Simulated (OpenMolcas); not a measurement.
**Ir²⁺ among point charges: CASSCF and CASPT2 levels and susceptibility**

How does a field of 6 point charges split the states of Ir²⁺, and what χT follows?

Method: state-averaged CASSCF and CASPT2, spin-orbit coupling by RASSI with atomic mean-field integrals. Code: OpenMolcas 26.06.

### Step 1. Starting point

```
Species                           : Ir²⁺ (iridium, Z = 77, 75 electrons)
Basis                             : ANO-RCC-VDZP [7s6p4d2f], 59 functions
Scalar Hamiltonian                : DKH2, point nucleus
Inactive shells                   : 1s 2s 2p 3s 3p 3d 4s 4p 4d 4f 5s 5p
Active space                      : 7 electrons in 5 orbitals (5d)
Some configurations of this space : 5d7
Orbitals                          : optimised for each spin and parity, averaged over all roots
```

Outer shells as boxes (Hund's rule):

5d7
```
5d [↑↓][↑↓][↑ ][↑ ][↑ ]
```

The ion sits among 6 point charges of -1.1 e arranged as a trigonal antiprism (D3d), 2.2 Å from the ion, with a polar angle of 47.6° against the regular 54.74°.

The work runs as a chain of OpenMolcas steps in one folder; each step below is one input file. Labels, J, g values, rates, χT and fits are worked out afterwards by a script from the matrices that RASSI stores. The input lists half of the charges; inversion (Group=XYZ) makes the rest.

### Step 2. GATEWAY and SEWARD: basis and integrals

Input file a.inp:

```
&GATEWAY
Coord
1

Ir 0.0 0.0 0.0
Basis=ANO-RCC-VDZP
Group=XYZ
NoMove
AngMom=0.0 0.0 0.0
AMFI
XField
3 Angstrom 0
0.000000 1.625119 1.482899 -1.100000
1.407394 -0.812559 1.482899 -1.100000
1.407394 0.812559 -1.482899 -1.100000
&SEWARD
```

The run is started by

```console
$ OMP_NUM_THREADS=1 MOLCAS_MEM=1689 MOLCAS_PROJECT=a pymolcas a.inp > a.log
```

What it wrote:

```text
Basis set label: IR.ANO-RCC...7S6P4D2F.

      Electronic valence basis set:
      ------------------
      Associated Effective Charge  77.000000 au
      Associated Actual Charge     77.000000 au
      Nuclear Model: Point charge

      Shell  nPrim  nBasis  Cartesian Spherical Contaminant
         s      24       7        X
         p      21       6        X
         d      15       4                 X
         f      11       2                 X
                  Relativistic Douglas-Kroll-Hess integrals:
                    - DKH order of Hamiltonian: 2
                    - DKH order of Properties : 0
                  Atomic mean-field integrals
```

### Step 3. Reference wave functions, quartets of even parity, 10 roots

Input file a.inp:

```
&RASSCF
FileOrb=start.orb
Symmetry=1
Spin=4
nActEl=7 0 0
Inactive=15 19
Ras2=5 0
CIRoot=10 10 1
SDav=10
CIMx=300
Iter=120 100
PrWF=0.3
OrbListing=Nothing
MaxOrb=0
>>> COPY $Project.JobIph JOB001
```

The run is started by

```console
$ OMP_NUM_THREADS=1 MOLCAS_MEM=1689 MOLCAS_PROJECT=a pymolcas a.inp > a.log
```

start.orb holds the contracted functions of the basis, ordered by shell, or the orbitals of the step before.

What it wrote, cut to the lines that bear on the results:

```text
[...]
      Number of active orbitals                  5
[...]
      Spin quantum number                      1.5
[...]
      Active orbitals                            5   0
[...]
      Number of CSFs                            10
      Number of root(s) required                10
[...]
      Convergence after 12 iterations
[...]
      Natural orbitals and occupation numbers for root  1
      sym 1:   1.989165   1.989165   1.000000   1.010835   1.010835
      Natural orbitals and occupation numbers for root  2
      sym 1:   1.000000   1.010834   1.989166   1.010834   1.989166
      Natural orbitals and occupation numbers for root  3
      sym 1:   1.997492   1.997492   1.000000   1.002508   1.002508
::    RASSCF root number  1 Total energy: -17812.99011459
::    RASSCF root number  2 Total energy: -17812.99011459
::    RASSCF root number  3 Total energy: -17812.98900066
[...]
::    RASSCF root number  7 Total energy: -17812.94572739
::    RASSCF root number  8 Total energy: -17812.91649247
::    RASSCF root number  9 Total energy: -17812.90844674
::    RASSCF root number 10 Total energy: -17812.90844671
```

### Step 4. CASSCF: doublets of even parity, 40 roots

Input file a.inp:

```
&RASSCF
FileOrb=start.orb
Symmetry=1
Spin=2
nActEl=7 0 0
Inactive=15 19
Ras2=5 0
CIRoot=40 40 1
SDav=40
CIMx=300
Iter=120 100
PrWF=0.3
OrbListing=Nothing
MaxOrb=0
>>> COPY $Project.JobIph JOB002
```

The run is started by

```console
$ OMP_NUM_THREADS=1 MOLCAS_MEM=1689 MOLCAS_PROJECT=a pymolcas a.inp > a.log
```

What it wrote, cut to the lines that bear on the results:

```text
[...]
      Number of active orbitals                  5
[...]
      Spin quantum number                      0.5
[...]
      Active orbitals                            5   0
[...]
      Number of CSFs                            40
      Number of root(s) required                40
[...]
      Convergence after  7 iterations
[...]
      Natural orbitals and occupation numbers for root  1
      sym 1:   1.921922   0.179727   1.956527   1.007686   1.934139
      Natural orbitals and occupation numbers for root  2
      sym 1:   1.946154   0.176077   1.951831   1.014814   1.911124
      Natural orbitals and occupation numbers for root  3
      sym 1:   1.605523   1.060878   1.667200   1.060875   1.605524
::    RASSCF root number  1 Total energy: -17812.94322476
::    RASSCF root number  2 Total energy: -17812.94322474
::    RASSCF root number  3 Total energy: -17812.92764601
[...]
::    RASSCF root number 27 Total energy: -17812.86225084
::    RASSCF root number 28 Total energy: -17812.86225084
::    RASSCF root number 29 Total energy: -17812.84115944
::    RASSCF root number 30 Total energy: -17812.84115944
```

### Step 5. State interaction with spin-orbit coupling

Input file a.inp:

```
&RASSI
NrOfJobIphs=2 10 40
1 2 3 4 5 6 7 8 9 10
1 2 3 4 5 6 7 8 9 10 11 12 13 14 15 16 17 18 19 20 21 22 23 24 25 26 27
28 29 30 31 32 33 34 35 36 37 38 39 40
IphNames
JOB001
JOB002
EJob
SpinOrbit
DIPRint=1.0
SOCoupling=1000.0
Subsets=2
Property=9
'ANGMOM' 1 'ANGMOM' 2 'ANGMOM' 3 'MLTPL  1' 1 'MLTPL  1' 2 'MLTPL  1' 3
'AMFI' 1 'AMFI' 2 'AMFI' 3
SOProperty=3
'ANGMOM' 1 'ANGMOM' 2 'ANGMOM' 3
```

The run is started by

```console
$ OMP_NUM_THREADS=1 MOLCAS_MEM=1689 MOLCAS_PROJECT=a pymolcas a.inp > a.log
```

What it wrote:

```text
SPIN-FREE ENERGIES:
  (Shifted by EMIN (a.u.) =     -17812.9901145899)

 SF State       Relative EMIN(au)   Rel lowest level(eV)    D:o, cm**(-1)      L_eff

     1             0.0000000000        0.0000000000              0.0000         3.0
     2             0.0000000030        0.0000000826              0.0007         3.0
     3             0.0011139297        0.0303115722            244.4793         2.9
     4             0.0211385670        0.5752097106           4639.3792         3.0
     5             0.0254974533        0.6938210495           5596.0442         3.0
     6             0.0254974533        0.6938210495           5596.0442         3.0
     7             0.0443871970        1.2078371614           9741.8637         2.7
    11             0.0468898260        1.2759371669          10291.1273         4.0
    12             0.0468898518        1.2759378684          10291.1329         4.0
    13             0.0624685830        1.6998567392          13710.2692         3.8
    14             0.0630902955        1.7167743992          13846.7193         4.5
    15             0.0659987934        1.7959186582          14485.0608         4.2
    16             0.0659988018        1.7959188872          14485.0627         4.2
    17             0.0684093592        1.8615134956          15014.1189         4.0
    18             0.0684093747        1.8615139179          15014.1223         4.0
     8             0.0736221211        2.0033599733          16158.1879         1.8
    19             0.0780857171        2.1248206085          17137.8340         2.9
    20             0.0780857220        2.1248207422          17137.8351         2.9
     9             0.0816678494        2.2222953936          17924.0211         1.1
    10             0.0816678772        2.2222961500          17924.0272         1.1
    21             0.0822975013        2.2394290938          18062.2138         4.0
    22             0.0886170453        2.4113926466          19449.1933         4.6
    23             0.0886170533        2.4113928648          19449.1951         4.6
    24             0.0887353626        2.4146122249          19475.1610         3.1
    25             0.0937035676        2.5498039704          20565.5560         3.3
    26             0.0937035683        2.5498039904          20565.5561         3.3
    27             0.0963663338        2.6222615300          21149.9656         4.2
    28             0.0990627140        2.6956337721          21741.7526         4.7
    29             0.1061594365        2.8887454307          23299.3032         4.2
    30             0.1083974296        2.9496443244          23790.4859         4.2
    31             0.1083974327        2.9496444090          23790.4866         4.2
    32             0.1106256504        3.0102773007          24279.5238         3.7
    33             0.1106256520        3.0102773458          24279.5242         3.7
    34             0.1155709109        3.1448446958          25364.8831         3.6
    35             0.1155709109        3.1448446958          25364.8831         3.6
    36             0.1224702501        3.3325852783          26879.1130         2.5
    37             0.1278637470        3.4793498074          28062.8487         4.3
    38             0.1278637491        3.4793498644          28062.8492         4.3
    39             0.1489551477        4.0532760561          32691.8761         2.9
    40             0.1489551520        4.0532761731          32691.8771         2.9
Eigenvalues of complex Hamiltonian:
   -----------------------------------
  (Shifted by EMIN (a.u.) =     -17812.9901145899)

 SO State       Relative EMIN(au)   Rel lowest level(eV)    D:o, cm**(-1)     J-value

     1            -0.0328777478        0.0000000000              0.0000         3.3
     2            -0.0328777478        0.0000000000              0.0000         3.3
     3            -0.0290337965        0.1045992446            843.6498         3.6
     4            -0.0290337965        0.1045992446            843.6498         3.6
     5            -0.0284343354        0.1209114122            975.2163         3.2
     6            -0.0284343354        0.1209114122            975.2163         3.2
     7            -0.0207664730        0.3295645774           2658.1176         3.9
     8            -0.0207664730        0.3295645774           2658.1176         3.9
     9            -0.0193541627        0.3679954987           2968.0839         3.0
    10            -0.0193541627        0.3679954987           2968.0839         3.0
    11             0.0050007978        1.0307277357           8313.3798         2.5
    12             0.0050007978        1.0307277357           8313.3798         2.5
    13             0.0073234964        1.0939315823           8823.1532         2.4
    14             0.0073234964        1.0939315823           8823.1532         2.4
    15             0.0124765457        1.2341531987           9954.1168         2.5
    16             0.0124765457        1.2341531987           9954.1168         2.5
    17             0.0177856831        1.3786221853          11119.3378         2.6
    18             0.0177856831        1.3786221853          11119.3378         2.6
    19             0.0198551114        1.4349341986          11573.5248         2.0
    20             0.0198551114        1.4349341986          11573.5248         2.0
    21             0.0213047817        1.4743817387          11891.6907         2.4
    22             0.0213047817        1.4743817387          11891.6907         2.4
    23             0.0246001196        1.5640524504          12614.9338         2.5
    24             0.0246001196        1.5640524504          12614.9338         2.5
    25             0.0334483625        1.8048254059          14556.8986         1.5
    26             0.0334483625        1.8048254059          14556.8986         1.5
    27             0.0386685263        1.9468732978          15702.5921         2.0
    28             0.0386685263        1.9468732978          15702.5921         2.0
    29             0.0405428482        1.9978761969          16113.9582         3.8
    30             0.0405428482        1.9978761969          16113.9582         3.8
    31             0.0433397295        2.0739832141          16727.8027         3.0
    32             0.0433397295        2.0739832141          16727.8027         3.0
    33             0.0500827869        2.2574711522          18207.7328         2.6
    34             0.0500827869        2.2574711522          18207.7328         2.6
    35             0.0525674781        2.3250830436          18753.0594         3.5
    36             0.0525674781        2.3250830436          18753.0594         3.5
    37             0.0534428642        2.3489035130          18945.1845         2.8
    38             0.0534428642        2.3489035130          18945.1845         2.8
    39             0.0544211519        2.3755240781          19159.8938         3.0
    40             0.0544211519        2.3755240781          19159.8938         3.0
    41             0.0621608917        2.5861331290          20858.5704         3.2
Weights of the five most important spin-orbit-free states for each spin-orbit state.

 SO State  Total energy (au)           Spin-free states, spin, and weights
 -------------------------------------------------------------------------------------------------------
    1        -0.032878       1 1.5  0.3134    2 1.5  0.3134    3 1.5  0.2246   21 0.5  0.0409    4 1.5  0.0377
    2        -0.032878       1 1.5  0.3134    2 1.5  0.3134    3 1.5  0.2246   21 0.5  0.0409    4 1.5  0.0377
    3        -0.029034       2 1.5  0.3332    1 1.5  0.3332    6 1.5  0.0767    5 1.5  0.0767    4 1.5  0.0530
    4        -0.029034       2 1.5  0.3332    1 1.5  0.3332    6 1.5  0.0767    5 1.5  0.0767    4 1.5  0.0530
    5        -0.028434       3 1.5  0.4546    4 1.5  0.1143    2 1.5  0.0862    1 1.5  0.0862    5 1.5  0.0631
    6        -0.028434       3 1.5  0.4546    4 1.5  0.1143    2 1.5  0.0862    1 1.5  0.0862    5 1.5  0.0631
    7        -0.020766       3 1.5  0.1661    6 1.5  0.1435    5 1.5  0.1435    2 1.5  0.1276    1 1.5  0.1276
    8        -0.020766       3 1.5  0.1661    6 1.5  0.1435    5 1.5  0.1435    2 1.5  0.1276    1 1.5  0.1276
    9        -0.019354       4 1.5  0.2104    2 1.5  0.1590    1 1.5  0.1590    3 1.5  0.1127    6 1.5  0.0688
   10        -0.019354       4 1.5  0.2104    2 1.5  0.1590    1 1.5  0.1590    3 1.5  0.1127    6 1.5  0.0688
   11         0.005001       3 1.5  0.3159    1 1.5  0.2595    2 1.5  0.2595    4 1.5  0.0497    5 1.5  0.0384
   12         0.005001       3 1.5  0.3159    1 1.5  0.2595    2 1.5  0.2595    4 1.5  0.0497    5 1.5  0.0384
```

These steps: 11 s of run time, 1 thread of Arm Neoverse V1, shared host.

States without spin-orbit coupling:

```tsv
state	degeneracy	E (cm-1)	free-ion L (%)
4E	2	0	F (99)
4A2	1	244	F (91)
4A1	1	4639	F (100)
4E	2	5596	F (99)
4A2	1	9742	F (79)
2E	2	10291	G (52)
2A1	1	13710	G (87)
2A2	1	13847	H (54)
2E	2	14485	G (74)
2E	2	15014	G (69)
4A2	1	16158	P (70)
2E	2	17138	P (55)
4E	2	17924	P (98)
2A1	1	18062	G (93)
2E	2	19449	H (74)
2A2	1	19475	P (57)
2E	2	20566	H (29)
2A2	1	21150	G (54)
2A1	1	21742	H (80)
2A2	1	23299	H (69)
2E	2	23790	H (62)
2E	2	24280	D (46)
2E	2	25365	D (47)
2A1	1	26879	D (84)
```

With spin-orbit coupling:

| E (cm-1) | Degeneracy | Label | 2S+1 | g |
| --- | --- | --- | --- | --- |
| 0.0 | 2 | E1/2 | 4 | 3.34 3.34 7.13 |
| 843.6 | 2 | E1/2 | 4 | 2.84 2.84 4.47 |
| 975.2 | 2 | E3/2 | 4 | 0.00 0.00 6.99 |
| 2658 | 2 | E1/2 | 4 | 1.49 4.99 4.99 |
| 2968 | 2 | E3/2 | 4 | 0.00 0.00 6.61 |
| 8313 | 2 | E1/2 | 4 | 0.52 0.52 1.60 |
| 8823 | 2 | E3/2 | 4 | 0.00 0.00 3.93 |
| 9954 | 2 | E1/2 | 4 | 0.62 0.62 3.16 |
| 11119 | 2 | E1/2 | 4 | 2.22 2.22 4.07 |
| 11574 | 2 | E1/2 | 4 | 0.26 0.26 3.11 |
| 11892 | 2 | E3/2 | 4 | 0.00 0.00 2.00 |
| 12615 | 2 | E1/2 | 4 | 0.28 1.00 1.00 |
| 14557 | 2 | E3/2 | 4 | 0.00 0.00 0.58 |
| 15703 | 2 | E1/2 | 4 | 1.10 1.10 1.28 |
| 16114 | 2 | E1/2 | 2 | 0.36 3.47 3.47 |
| 16728 | 2 | E3/2 | 2 | 0.00 0.00 3.01 |
| 18208 | 2 | E3/2 | 2 | 0.00 0.00 2.99 |
| 18753 | 2 | E1/2 | 2 | 0.61 2.15 2.15 |
| 18945 | 2 | E1/2 | 4 | 0.92 0.92 1.40 |
| 19160 | 2 | E3/2 | 2 | 0.00 0.00 2.18 |
| 20859 | 2 | E1/2 | 2 | 0.68 0.68 2.22 |
| 20939 | 2 | E1/2 | 4 | 1.15 1.19 1.19 |
| 21708 | 2 | E1/2 | 4 | 0.69 0.69 5.36 |
| 21989 | 2 | E3/2 | 4 | 0.00 0.00 4.29 |

The table of states holds 24 of 33 computed; the rest, higher up, is left out. Principal g values are given for doublets only; a zero marks a field direction without first-order Zeeman splitting.

Powder χT (cm³ K/mol): 2.29 at 2 K, 2.31 at 5 K, 2.33 at 10 K, 2.37 at 20 K, 2.50 at 50 K, 2.71 at 100 K, 2.92 at 150 K, 3.13 at 200 K, 3.33 at 250 K, 3.52 at 300 K.

Orbitals of the lowest block (energies include the constant potential of the surroundings):

```tsv
shell	space	energy (hartree)	mean occupation	⟨r²⟩ (bohr²)
1s	inactive	-2805.3162	2.000	0.000388
2s	inactive	-495.7654	2.000	0.00633
2p	inactive	-432.6332	6.000	0.00529
3s	inactive	-117.6799	2.000	0.0413
3p	inactive	-98.7746	6.000	0.0421
3d	inactive	-76.9550	10.000	0.0352
4s	inactive	-25.6592	2.000	0.203
4p	inactive	-19.3130	6.000	0.229
4d	inactive	-11.1669	10.000	0.264
4f	inactive	-2.1057	14.000	0.343
5s	inactive	-3.3111	2.000	1.11
5p	inactive	-1.5605	6.000	1.47
5d	RAS2		7.000	3.19
```

### Step 6. CASPT2: IPEA 0.25, imaginary shift 0.1 (closed shells correlated: 5s 5p)

Input file a.inp:

```
>>> COPY JOB001 $Project.JobIph
&CASPT2
Multistate=10 1 2 3 4 5 6 7 8 9 10
NoMult
Frozen=14 16
IPEA=0.25
Imaginary=0.1
MaxIter=60
WThr=0.0 0.3 0.05
PrWF=0.5
NoMix
>>> COPY JOB002 $Project.JobIph
&CASPT2
Multistate=40 1 2 3 4 5 6 7 8 9 10 11 12 13 14 15 16 17 18 19 20 21 22
23 24 25 26 27 28 29 30 31 32 33 34 35 36 37 38 39 40
NoMult
Frozen=14 16
IPEA=0.25
Imaginary=0.1
MaxIter=60
WThr=0.0 0.3 0.05
PrWF=0.5
NoMix
```

What it wrote, cut to the lines that bear on the results:

```text
[...]
      Active orbitals                            5   0
[...]
      E2 (Variational):          -0.2584785708
      Total energy:          -17813.2485931607
[...]
::    CASPT2 Root  1     Total energy: -17813.24859316
::    CASPT2 Root  2     Total energy: -17813.24859578
[...]
::    CASPT2 Root 27     Total energy: -17813.12143756
::    CASPT2 Root 28     Total energy: -17813.12143167
::    CASPT2 Root 29     Total energy: -17813.11375101
::    CASPT2 Root 30     Total energy: -17813.11413585
```

This run took 4.3 s in all on 1 thread of Arm Neoverse V1, shared host.

SS-CASPT2: lowest energy less the reference's lowest, -0.2585 hartree; reference weights 0.929 to 0.940.

Spin-free states, with their symmetry labels:

```tsv
state	degeneracy	E (cm-1)	free-ion L (%)
4E	2	0	F (99)
4A2	1	368	F (91)
4A1	1	5120	F (100)
4E	2	5951	F (99)
2E	2	9001	G (52)
4A2	1	10331	F (79)
2A1	1	12132	G (87)
2A2	1	12884	H (54)
2E	2	13282	G (74)
2E	2	13690	G (69)
2E	2	14888	P (55)
4A2	1	15623	P (70)
4E	2	16400	P (98)
2A2	1	17229	P (57)
2A1	1	17340	G (93)
2E	2	18767	H (74)
2E	2	18963	H (29)
2A2	1	20280	G (54)
2A1	1	20991	H (80)
2A2	1	22323	H (69)
2E	2	22856	H (62)
2E	2	23687	D (46)
2E	2	24277	D (47)
2A1	1	24710	D (84)
```

With spin-orbit coupling:

| E (cm-1) | Degeneracy | Label | 2S+1 | g |
| --- | --- | --- | --- | --- |
| 0 | 2 | E1/2 | 4 | 3.36 3.36 7.08 |
| 810 | 2 | E1/2 | 4 | 2.77 2.77 4.56 |
| 980 | 2 | E3/2 | 4 | 0.00 0.00 6.73 |
| 2520 | 2 | E1/2 | 4 | 1.62 4.84 4.84 |
| 2970 | 2 | E3/2 | 4 | 0.00 0.00 6.64 |
| 8360 | 2 | E1/2 | 4 | 0.39 0.39 1.31 |
| 8610 | 2 | E3/2 | 4 | 0.00 0.00 3.74 |
| 9850 | 2 | E1/2 | 4 | 0.82 0.82 2.66 |
| 11340 | 2 | E1/2 | 4 | 0.81 1.29 1.29 |
| 11420 | 2 | E1/2 | 4 | 1.49 1.49 5.27 |
| 11710 | 2 | E3/2 | 4 | 0.00 0.00 1.88 |
| 12430 | 2 | E1/2 | 4 | 0.33 1.08 1.08 |
| 13910 | 2 | E3/2 | 4 | 0.00 0.00 0.68 |
| 15030 | 2 | E1/2 | 4 | 0.51 0.51 1.07 |
| 15340 | 2 | E1/2 | 2 | 0.27 3.29 3.29 |
| 15840 | 2 | E3/2 | 2 | 0.00 0.00 2.95 |
| 17370 | 2 | E3/2 | 2 | 0.00 0.00 3.42 |
| 17800 | 2 | E1/2 | 2 | 0.00 0.59 0.59 |
| 18110 | 2 | E1/2 | 4 | 0.28 0.28 1.49 |
| 18440 | 2 | E3/2 | 4 | 0.00 0.00 1.83 |
| 19800 | 2 | E1/2 | 2 | 1.19 1.19 1.96 |
| 20240 | 2 | E1/2 | 4 | 0.36 0.36 1.07 |
| 20460 | 2 | E1/2 | 4 | 0.88 0.88 4.15 |
| 21070 | 2 | E3/2 | 4 | 0.00 0.00 4.07 |

Powder χT (cm³ K/mol): 2.28 at 2 K, 2.29 at 5 K, 2.31 at 10 K, 2.36 at 20 K, 2.49 at 50 K, 2.70 at 100 K, 2.91 at 150 K, 3.12 at 200 K, 3.32 at 250 K, 3.50 at 300 K.

### Step 7. The methods side by side

A. CASSCF
B. SS-CASPT2, IPEA 0.25, imaginary shift 0.1 (closed shells correlated: 5s 5p)

```tsv
method	ground state	first state of that spin (cm-1)	first gap with spin-orbit (cm-1)	χT at 300 K
A	4E	4A2 244.5	843.6	3.52
B	4E	4A2 368.3	810.2	3.50
```

### Step 8. Outcome

```
                                            quantity                                                                        value
                                              method  SS-CASPT2, IPEA 0.25, imaginary shift 0.1 (closed shells correlated: 5s 5p)
                              spin-free ground state                                               4E, 2-fold in its orbital part
first state of the same spin within the active space                                                              4A2 at 368 cm⁻¹
                                        lowest level                                            2-fold E1/2, g = 3.36, 3.36, 7.08
                                          next level                                                                   810.2 cm⁻¹
                                         χT at 300 K                                                               3.50 cm³ K/mol
                           effective moment at 300 K                                                                      5.29 μB
```

Cost by method:

```tsv
method	time of its own steps	time with the reference
A. CASSCF	11 s	11 s
B. SS-CASPT2, IPEA 0.25, imaginary shift 0.1, +5s 5p	4.3 s	15 s
```

Times are of one thread on a shared host.

What this shows: The spin-free ground state (4E) comes to 99 % from free-ion F terms and keeps the highest spin of the shell. χT at 300 K is 3.50, against 1.88 cm³ K/mol for the spin alone, so orbital moment adds to it. An active space of the d shell alone favours high spin; real ions in strong fields can be low spin. CASPT2 does not keep the components of a term degenerate, and the means are used. The field of point charges can differ much from that of real complexes. With metal d orbitals alone active, the gaps between spin states are rough; where two lie within a few thousand cm-1, their order is open. Point charges carry no covalency, so the field is a model and not that of real ligands.
